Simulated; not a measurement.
A first try at vertical spin-state energies of CH₃AlOS, SMILES O[C]([AlH2])=S, using the program's Python interface.

Script `spin_ch3alos.py`:
```python
import dft

GEOMETRY = """
O    -1.42960    0.72810   -0.66420
C    -0.66310   -0.33400   -0.46740
Al    0.98360   -0.17020    0.54380
S    -1.01420   -1.77230   -1.07950
H    -1.22960    1.67630   -0.32470
H     1.44950    1.25790    1.15900
H     1.96480   -1.45390    0.78730
"""


def main() -> None:
    mol = dft.Crystal.molecule()
    for line in GEOMETRY.strip().splitlines():
        symbol, *xyz = line.split()
        mol = mol.atom(symbol, [float(v) for v in xyz])

    setup = (
        mol.calculation()
        .basis(gaussian="aug-cc-pVDZ")
        .functional("pbe0")
    )
    found = {}
    for unpaired in [0, 2]:
        data = setup.spin("collinear", total=unpaired).report
        s = unpaired / 2
        found[unpaired] = data["free_energy_ev"]
        print(f"2S+1 = {unpaired + 1}: E = {found[unpaired]:.5f} eV, <S^2> = {abs(data['mean_field']['state']['spin_squared']):.3f} (pure state {s * (s + 1):.2f})")
    lowest = min(found, key=found.get)
    for unpaired, e in found.items():
        print(f"multiplicity {unpaired + 1}: {23.060548 * (e - found[lowest]):.1f} kcal/mol above the lowest")


if __name__ == "__main__":
    main()
```

`python spin_ch3alos.py` gives:
```text
Traceback (most recent call last):
  File "spin_ch3alos.py", line 37, in <module>
    main()
    ~~~~^^
  File "spin_ch3alos.py", line 27, in main
    data = setup.spin("collinear", total=unpaired).report
           ^^^^^^^^^^^^^^^^^^^^^^^^^^^^^^^^^^^^^^^^^^^^^^
AttributeError: 'Calculation' object has no attribute 'report'
```

Find the fault and give the corrected script.

The fault: the calculation is never run. The change:

```diff
--- before
+++ after
@@ -26,3 +26,3 @@
     for unpaired in [0, 2]:
-        data = setup.spin("collinear", total=unpaired).report
+        data = setup.spin("collinear", total=unpaired).run(threads=1).report
         s = unpaired / 2
```

After the fix:

```console
$ python spin_ch3alos.py
2S+1 = 1: E = -20553.94023 eV, <S^2> = 0.000 (pure state 0.00)
2S+1 = 3: E = -20552.08308 eV, <S^2> = 2.008 (pure state 2.00)
multiplicity 1: 0.0 kcal/mol above the lowest
multiplicity 3: 42.8 kcal/mol above the lowest
```

Notes:
- Total energies depend on the basis set; only differences at equal settings carry meaning.
- The geometry is a force-field or estimated start, not a minimum of this method, and the basis set is short of its limit. All parts are taken at fixed geometry, without zero-point energy.
- Wall time of the script: 21 s on 1 thread of Arm Neoverse V1, on a shared host, peak memory 0.44 GiB.
